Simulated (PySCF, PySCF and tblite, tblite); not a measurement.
# C3H4Br2Cl2O: conformers and averaged spectra, part 3 of 4

PySCF and tblite. Atoms count from 0. Earlier steps stand in the parts before.

### Step 8. Shieldings, conformer 3: PBE0/6-31G*

What the job is given:

```
{"job": {"xc": "PBE0", "basis": "6-31G*", "kind": "nmr", "pop": false}, "charge": 0, "multiplicity": 1}
O      2.242271    -0.453139    -0.257772
C      1.064607    -0.247729     0.452646
C     -0.133457    -0.043914    -0.488624
Br     0.146559     1.602285    -1.499364
C     -1.470946     0.033733     0.217157
Cl    -1.507984     1.343221     1.414620
Cl    -1.792103    -1.515725     1.042841
Br    -2.903589     0.331715    -1.100843
H      2.465010     0.345363    -0.756779
H      1.143322     0.608663     1.136570
H      0.905781    -1.155164     1.041867
H     -0.158271    -0.849995    -1.228347
```

What it wrote:

```text
coarse grid: 57904 points
cycle   1  E = -6258.7046582045  dE = -9.575e-01  |g| = 8.311e-01  |ddm| = 3.650e+00
cycle   2  E = -6258.3121959787  dE =  3.925e-01  |g| = 1.585e+00  |ddm| = 2.383e+00
cycle   3  E = -6258.8581827122  dE = -5.460e-01  |g| = 1.319e-01  |ddm| = 1.717e+00
cycle   4  E = -6258.8604651951  dE = -2.282e-03  |g| = 7.986e-02  |ddm| = 1.989e-01
cycle   5  E = -6258.8619366098  dE = -1.471e-03  |g| = 1.247e-02  |ddm| = 8.977e-02
cycle   6  E = -6258.8619722463  dE = -3.564e-05  |g| = 2.388e-03  |ddm| = 1.761e-02
cycle   7  E = -6258.8619736201  dE = -1.374e-06  |g| = 5.602e-04  |ddm| = 3.204e-03
final grid: 115960 points
cycle   8  E = -6258.8620174304  dE = -1.265e-08  |g| = 7.042e-04  |ddm| = 2.082e-03
cycle   9  E = -6258.8620173245  dE =  1.059e-07  |g| = 9.698e-04  |ddm| = 1.800e-03
cycle  10  E = -6258.8620175583  dE = -2.337e-07  |g| = 6.460e-05  |ddm| = 1.007e-03
cycle  11  E = -6258.8620175593  dE = -1.042e-09  |g| = 1.252e-05  |ddm| = 8.865e-05
cycle  12  E = -6258.8620175593  dE = -1.728e-11  |g| = 6.495e-06  |ddm| = 1.858e-05
converged SCF energy = -6258.8620175593

GIAO shielding tensors (ppm)
atom      isotropic    diamagn.    paramagn.     s11        s22        s33       span
  0 O      303.629     386.774     -83.145    278.275    285.413    347.200     68.925
  1 C      131.366     242.938    -111.572    109.187    130.328    154.582     45.395
  2 C      114.736     246.011    -131.276     77.612    124.583    142.012     64.400
  3 Br    2175.080    3119.940    -944.860   1728.132   1867.081   2930.027   1201.895
  4 C       79.533     248.217    -168.684     68.951     79.803     89.845     20.893
  5 Cl     538.414    1144.622    -606.208    216.085    450.377    948.780    732.695
  6 Cl     508.739    1144.667    -635.928    186.464    397.761    941.993    755.529
  7 Br    1383.731    3118.627   -1734.897    485.760    848.449   2816.984   2331.225
  8 H       31.412      27.638       3.775     21.015     32.792     40.431     19.416
  9 H       28.331      28.137       0.194     22.917     30.753     31.322      8.405
 10 H       27.779      27.730       0.049     21.561     30.636     31.139      9.578
 11 H       27.411      28.384      -0.973     23.805     26.448     31.980      8.176
```

It took 78 s on 1 thread of AMD EPYC, shared host; peak memory 0.88 GiB.

Key values: HOMO -8.13 eV, LUMO -1.67 eV; dipole 0.61 D.

### Step 9. Shieldings, conformer 4: PBE0/6-31G*

What the job is given:

```
{"job": {"xc": "PBE0", "basis": "6-31G*", "kind": "nmr", "pop": false}, "charge": 0, "multiplicity": 1}
O     -1.939416     0.756245     0.226042
C     -1.095998    -0.297394     0.568340
C      0.031386    -0.515756    -0.460849
Br     0.614008    -2.369950    -0.394786
C      1.252378     0.364383    -0.256971
Cl     2.015975     0.082221     1.322623
Cl     0.798564     2.089961    -0.369155
Br     2.574377     0.004046    -1.677874
H     -1.489103     1.602460     0.342399
H     -1.731292    -1.187454     0.571095
H     -0.661860    -0.178448     1.569825
H     -0.367821    -0.351000    -1.466715
```

What it wrote:

```text
coarse grid: 57904 points
cycle   1  E = -6258.7010720709  dE = -9.622e-01  |g| = 8.322e-01  |ddm| = 3.652e+00
cycle   2  E = -6258.3214335438  dE =  3.796e-01  |g| = 1.563e+00  |ddm| = 2.193e+00
cycle   3  E = -6258.8548245131  dE = -5.334e-01  |g| = 1.352e-01  |ddm| = 1.547e+00
cycle   4  E = -6258.8572912772  dE = -2.467e-03  |g| = 8.027e-02  |ddm| = 2.007e-01
cycle   5  E = -6258.8587617731  dE = -1.470e-03  |g| = 1.235e-02  |ddm| = 8.915e-02
cycle   6  E = -6258.8587956870  dE = -3.391e-05  |g| = 2.812e-03  |ddm| = 1.728e-02
cycle   7  E = -6258.8587974878  dE = -1.801e-06  |g| = 6.375e-04  |ddm| = 3.629e-03
final grid: 115960 points
cycle   8  E = -6258.8588450020  dE =  2.084e-08  |g| = 8.005e-04  |ddm| = 2.065e-03
cycle   9  E = -6258.8588448496  dE =  1.524e-07  |g| = 1.124e-03  |ddm| = 2.081e-03
cycle  10  E = -6258.8588451688  dE = -3.192e-07  |g| = 7.107e-05  |ddm| = 1.174e-03
cycle  11  E = -6258.8588451700  dE = -1.123e-09  |g| = 1.551e-05  |ddm| = 9.487e-05
cycle  12  E = -6258.8588451700  dE = -3.911e-11  |g| = 5.833e-06  |ddm| = 1.995e-05
converged SCF energy = -6258.8588451700

GIAO shielding tensors (ppm)
atom      isotropic    diamagn.    paramagn.     s11        s22        s33       span
  0 O      281.481     388.057    -106.576    253.717    285.140    305.585     51.868
  1 C      129.607     241.382    -111.775     96.719    124.733    167.369     70.650
  2 C      122.310     245.831    -123.521     98.483    130.610    137.837     39.354
  3 Br    2080.119    3119.209   -1039.090   1426.594   1897.587   2916.177   1489.583
  4 C       75.871     247.694    -171.823     67.402     75.915     84.295     16.893
  5 Cl     542.617    1144.577    -601.959    217.813    451.507    958.532    740.718
  6 Cl     514.918    1145.320    -630.402    211.313    404.982    928.460    717.147
  7 Br    1341.656    3118.562   -1776.906    436.857    773.022   2815.089   2378.232
  8 H       30.886      27.720       3.166     21.013     31.756     39.888     18.875
  9 H       27.964      27.786       0.178     20.329     30.894     32.669     12.340
 10 H       27.877      27.589       0.288     24.048     28.913     30.670      6.622
 11 H       27.524      27.997      -0.473     23.903     27.470     31.199      7.296
```

Wall time 79 s (1 thread of AMD EPYC, shared host); peak memory 0.82 GiB.

Key values: HOMO -7.96 eV, LUMO -1.73 eV; dipole 0.87 D.

### Step 10. Shieldings, conformer 5: PBE0/6-31G*

What the job is given:

```
{"job": {"xc": "PBE0", "basis": "6-31G*", "kind": "nmr", "pop": false}, "charge": 0, "multiplicity": 1}
O      1.619164     0.980691    -0.468923
C      0.999537     0.397729     0.627675
C     -0.128390    -0.589244     0.275037
Br     0.619401    -1.986029    -0.877486
C     -1.338836     0.015772    -0.412303
Cl    -2.563753    -1.247775    -0.721677
Cl    -0.944906     0.822893    -1.932842
Br    -2.153402     1.327929     0.830087
H      2.050940     0.298638    -1.002498
H      0.587285     1.221243     1.218077
H      1.720749    -0.147579     1.255015
H     -0.466589    -1.094955     1.183811
```

What it wrote:

```text
coarse grid: 57904 points
cycle   1  E = -6258.7018978567  dE = -9.658e-01  |g| = 8.288e-01  |ddm| = 3.638e+00
cycle   2  E = -6258.3381506687  dE =  3.637e-01  |g| = 1.538e+00  |ddm| = 2.249e+00
cycle   3  E = -6258.8552149225  dE = -5.171e-01  |g| = 1.428e-01  |ddm| = 1.574e+00
cycle   4  E = -6258.8581776755  dE = -2.963e-03  |g| = 8.099e-02  |ddm| = 2.125e-01
cycle   5  E = -6258.8596743603  dE = -1.497e-03  |g| = 1.215e-02  |ddm| = 8.660e-02
cycle   6  E = -6258.8597050143  dE = -3.065e-05  |g| = 3.085e-03  |ddm| = 1.572e-02
cycle   7  E = -6258.8597073868  dE = -2.372e-06  |g| = 7.909e-04  |ddm| = 4.064e-03
final grid: 115960 points
cycle   8  E = -6258.8597135792  dE =  9.716e-08  |g| = 1.076e-03  |ddm| = 2.307e-03
cycle   9  E = -6258.8597132805  dE =  2.988e-07  |g| = 1.541e-03  |ddm| = 2.580e-03
cycle  10  E = -6258.8597138650  dE = -5.845e-07  |g| = 7.374e-05  |ddm| = 1.508e-03
cycle  11  E = -6258.8597138660  dE = -1.071e-09  |g| = 1.180e-05  |ddm| = 8.607e-05
cycle  12  E = -6258.8597138661  dE = -3.729e-11  |g| = 3.320e-06  |ddm| = 1.398e-05
converged SCF energy = -6258.8597138661

GIAO shielding tensors (ppm)
atom      isotropic    diamagn.    paramagn.     s11        s22        s33       span
  0 O      310.136     388.217     -78.081    265.180    299.547    365.681    100.502
  1 C      131.274     240.607    -109.333    111.688    132.943    149.192     37.504
  2 C      118.152     246.141    -127.989     81.119    127.637    145.701     64.582
  3 Br    2246.100    3119.760    -873.660   1704.359   2064.383   2969.558   1265.200
  4 C       77.443     247.079    -169.635     67.274     72.032     93.023     25.749
  5 Cl     452.921    1144.019    -691.098    123.103    293.288    942.371    819.268
  6 Cl     514.688    1144.388    -629.700    213.294    429.292    901.478    688.184
  7 Br    1489.777    3119.567   -1629.790    586.923   1054.034   2828.374   2241.451
  8 H       31.205      27.723       3.482     20.939     32.095     40.581     19.642
  9 H       27.505      27.294       0.211     22.793     29.251     30.471      7.679
 10 H       28.301      27.850       0.451     23.341     27.025     34.538     11.197
 11 H       27.743      28.549      -0.806     23.146     27.942     32.140      8.994
```

Wall time 79 s (1 thread of AMD EPYC, shared host); peak memory 0.87 GiB.

Key values: HOMO -8.01 eV, LUMO -1.72 eV; dipole 2.06 D.

### Step 11. Shieldings, conformer 6: PBE0/6-31G*

What the job is given:

```
{"job": {"xc": "PBE0", "basis": "6-31G*", "kind": "nmr", "pop": false}, "charge": 0, "multiplicity": 1}
O     -1.445927     1.018393    -0.842837
C     -1.121144    -0.288703    -0.507470
C      0.040031    -0.421852     0.493834
Br    -0.414516     0.566277     2.112463
C      1.385205     0.065575    -0.013760
Cl     1.386749     1.782879    -0.430580
Cl     1.846482    -0.890364    -1.447637
Br     2.746186    -0.255382     1.386436
H     -1.736658     1.495464    -0.052460
H     -0.843324    -0.784516    -1.441855
H     -1.983059    -0.819661    -0.075823
H      0.141174    -1.468795     0.793664
```

What it wrote:

```text
coarse grid: 57904 points
cycle   1  E = -6258.7018087951  dE = -9.508e-01  |g| = 8.263e-01  |ddm| = 3.651e+00
cycle   2  E = -6258.3389479802  dE =  3.629e-01  |g| = 1.535e+00  |ddm| = 2.234e+00
cycle   3  E = -6258.8544617973  dE = -5.155e-01  |g| = 1.409e-01  |ddm| = 1.565e+00
cycle   4  E = -6258.8572496906  dE = -2.788e-03  |g| = 8.188e-02  |ddm| = 2.114e-01
cycle   5  E = -6258.8587897949  dE = -1.540e-03  |g| = 1.139e-02  |ddm| = 8.983e-02
cycle   6  E = -6258.8588181430  dE = -2.835e-05  |g| = 2.918e-03  |ddm| = 1.558e-02
cycle   7  E = -6258.8588200428  dE = -1.900e-06  |g| = 8.299e-04  |ddm| = 3.383e-03
final grid: 115960 points
cycle   8  E = -6258.8588851950  dE =  1.274e-07  |g| = 1.157e-03  |ddm| = 2.334e-03
cycle   9  E = -6258.8588848365  dE =  3.586e-07  |g| = 1.677e-03  |ddm| = 2.871e-03
cycle  10  E = -6258.8588855290  dE = -6.925e-07  |g| = 5.995e-05  |ddm| = 1.669e-03
cycle  11  E = -6258.8588855298  dE = -7.876e-10  |g| = 1.310e-05  |ddm| = 7.416e-05
converged SCF energy = -6258.8588855298

GIAO shielding tensors (ppm)
atom      isotropic    diamagn.    paramagn.     s11        s22        s33       span
  0 O      308.805     388.278     -79.474    263.390    299.168    363.856    100.467
  1 C      132.578     240.603    -108.025    110.800    133.758    153.177     42.377
  2 C      117.666     246.018    -128.353     81.414    130.023    141.560     60.146
  3 Br    2221.338    3119.786    -898.448   1649.063   2065.358   2949.592   1300.529
  4 C       77.583     247.358    -169.775     66.348     75.847     90.554     24.206
  5 Cl     510.100    1144.382    -634.282    202.920    420.227    907.154    704.234
  6 Cl     512.288    1144.719    -632.430    194.779    400.268    941.818    747.039
  7 Br    1363.173    3118.822   -1755.649    451.801    802.605   2835.112   2383.310
  8 H       31.238      27.674       3.563     21.086     32.404     40.224     19.138
  9 H       27.635      27.286       0.349     23.221     28.439     31.245      8.024
 10 H       28.352      27.777       0.575     23.106     27.202     34.748     11.642
 11 H       27.736      28.477      -0.741     24.573     26.846     31.790      7.217
```

Wall time 75 s (1 thread of AMD EPYC, shared host); peak memory 0.81 GiB.

This run: HOMO -7.98 eV, LUMO -1.57 eV; dipole 2.12 D.

### Step 12. Shieldings, conformer 7: PBE0/6-31G*

What the job is given:

```
{"job": {"xc": "PBE0", "basis": "6-31G*", "kind": "nmr", "pop": false}, "charge": 0, "multiplicity": 1}
O     -1.151754     1.055910    -1.089876
C     -1.211474    -0.098723    -0.323228
C     -0.014820    -0.289070     0.625550
Br     0.004582     1.183109     1.904168
C      1.340835    -0.354981    -0.054662
Cl     1.332909    -1.657746    -1.270142
Cl     2.602429    -0.735753     1.154182
Br     1.811784     1.329487    -0.919711
H     -1.193559     1.837689    -0.520804
H     -1.238939    -0.933437    -1.029880
H     -2.124167    -0.133930     0.290129
H     -0.156628    -1.203240     1.208248
```

What it wrote:

```text
coarse grid: 57904 points
cycle   1  E = -6258.7013426582  dE = -9.403e-01  |g| = 8.235e-01  |ddm| = 3.656e+00
cycle   2  E = -6258.3399180810  dE =  3.614e-01  |g| = 1.531e+00  |ddm| = 2.255e+00
cycle   3  E = -6258.8533782015  dE = -5.135e-01  |g| = 1.380e-01  |ddm| = 1.580e+00
cycle   4  E = -6258.8559937596  dE = -2.616e-03  |g| = 8.183e-02  |ddm| = 2.110e-01
cycle   5  E = -6258.8575214573  dE = -1.528e-03  |g| = 1.227e-02  |ddm| = 8.963e-02
cycle   6  E = -6258.8575528991  dE = -3.144e-05  |g| = 2.959e-03  |ddm| = 1.604e-02
cycle   7  E = -6258.8575550742  dE = -2.175e-06  |g| = 7.743e-04  |ddm| = 4.013e-03
final grid: 115960 points
cycle   8  E = -6258.8576028689  dE =  8.621e-08  |g| = 1.103e-03  |ddm| = 2.558e-03
cycle   9  E = -6258.8576025489  dE =  3.200e-07  |g| = 1.600e-03  |ddm| = 2.745e-03
cycle  10  E = -6258.8576031691  dE = -6.201e-07  |g| = 6.983e-05  |ddm| = 1.590e-03
cycle  11  E = -6258.8576031701  dE = -1.024e-09  |g| = 1.502e-05  |ddm| = 8.878e-05
cycle  12  E = -6258.8576031701  dE = -3.638e-11  |g| = 6.011e-06  |ddm| = 1.998e-05
converged SCF energy = -6258.8576031701

GIAO shielding tensors (ppm)
atom      isotropic    diamagn.    paramagn.     s11        s22        s33       span
  0 O      310.843     388.356     -77.513    250.871    307.149    374.509    123.638
  1 C      131.175     240.382    -109.206    111.451    132.940    149.135     37.684
  2 C      120.271     245.958    -125.687     87.480    128.788    144.545     57.066
  3 Br    2205.128    3119.773    -914.644   1621.067   2039.747   2954.571   1333.505
  4 C       78.852     246.592    -167.740     67.240     80.567     88.748     21.508
  5 Cl     522.039    1144.698    -622.659    210.766    413.927    941.424    730.658
  6 Cl     460.287    1144.036    -683.748    120.253    300.285    960.324    840.071
  7 Br    1484.539    3118.716   -1634.176    618.019   1097.822   2737.777   2119.758
  8 H       31.425      27.710       3.715     22.114     31.891     40.270     18.156
  9 H       27.603      27.282       0.322     23.528     27.570     31.713      8.185
 10 H       28.301      27.752       0.548     23.104     27.053     34.745     11.642
 11 H       27.959      28.429      -0.470     23.922     27.254     32.702      8.780
```

It took 73 s on 1 thread of AMD EPYC, shared host; peak memory 0.82 GiB.

In short: HOMO -7.71 eV, LUMO -1.37 eV; dipole 2.19 D.

### Step 13. Shieldings, conformer 8: PBE0/6-31G*

What the job is given:

```
{"job": {"xc": "PBE0", "basis": "6-31G*", "kind": "nmr", "pop": false}, "charge": 0, "multiplicity": 1}
O      1.576637     1.056155    -0.670850
C      1.101666    -0.242450    -0.501595
C     -0.052360    -0.345231     0.513055
Br    -0.337821    -2.225520     0.916661
C     -1.363981     0.257610     0.038705
Cl    -1.938145    -0.509060    -1.453424
Cl    -1.169549     2.004449    -0.236322
Br    -2.732657     0.011358     1.442562
H      2.035734     1.353560     0.123438
H      1.898866    -0.922267    -0.171284
H      0.755175    -0.572582    -1.484731
H      0.227632     0.133291     1.457758
```

What it wrote:

```text
coarse grid: 57904 points
cycle   1  E = -6258.7007460557  dE = -9.579e-01  |g| = 8.203e-01  |ddm| = 3.654e+00
cycle   2  E = -6258.3513602622  dE =  3.494e-01  |g| = 1.512e+00  |ddm| = 2.130e+00
cycle   3  E = -6258.8511518589  dE = -4.998e-01  |g| = 1.391e-01  |ddm| = 1.489e+00
cycle   4  E = -6258.8539259128  dE = -2.774e-03  |g| = 7.993e-02  |ddm| = 2.062e-01
cycle   5  E = -6258.8553858065  dE = -1.460e-03  |g| = 1.232e-02  |ddm| = 8.954e-02
cycle   6  E = -6258.8554200584  dE = -3.425e-05  |g| = 3.223e-03  |ddm| = 1.804e-02
cycle   7  E = -6258.8554223129  dE = -2.254e-06  |g| = 6.243e-04  |ddm| = 3.880e-03
final grid: 115960 points
cycle   8  E = -6258.8554243282  dE =  2.998e-08  |g| = 8.232e-04  |ddm| = 2.186e-03
cycle   9  E = -6258.8554241605  dE =  1.677e-07  |g| = 1.174e-03  |ddm| = 2.074e-03
cycle  10  E = -6258.8554245010  dE = -3.405e-07  |g| = 6.832e-05  |ddm| = 1.180e-03
cycle  11  E = -6258.8554245021  dE = -1.093e-09  |g| = 1.760e-05  |ddm| = 9.787e-05
cycle  12  E = -6258.8554245022  dE = -6.185e-11  |g| = 5.916e-06  |ddm| = 2.187e-05
converged SCF energy = -6258.8554245022

GIAO shielding tensors (ppm)
atom      isotropic    diamagn.    paramagn.     s11        s22        s33       span
  0 O      279.248     387.067    -107.819    250.564    284.305    302.875     52.311
  1 C      130.168     240.481    -110.313     95.256    125.872    169.375     74.119
  2 C      121.944     246.006    -124.062     94.594    132.401    138.838     44.244
  3 Br    2111.940    3119.199   -1007.259   1498.084   1909.817   2927.919   1429.836
  4 C       77.264     247.154    -169.890     66.091     77.800     87.900     21.809
  5 Cl     556.981    1144.427    -587.446    233.089    474.160    963.694    730.605
  6 Cl     483.205    1144.510    -661.305    180.348    366.249    903.019    722.671
  7 Br    1353.267    3118.735   -1765.468    438.183    802.805   2818.812   2380.629
  8 H       31.891      28.240       3.650     24.386     29.077     42.209     17.824
  9 H       28.009      27.905       0.104     20.161     31.308     32.557     12.397
 10 H       27.884      27.102       0.782     24.286     28.765     30.599      6.313
 11 H       27.899      28.575      -0.676     24.289     27.664     31.743      7.454
```

Run time: 77 s. Hardware: 1 thread of AMD EPYC, shared host; peak memory 0.88 GiB.

Key values: HOMO -7.86 eV, LUMO -1.53 eV; dipole 2.60 D.

[end of part 3 of 4]
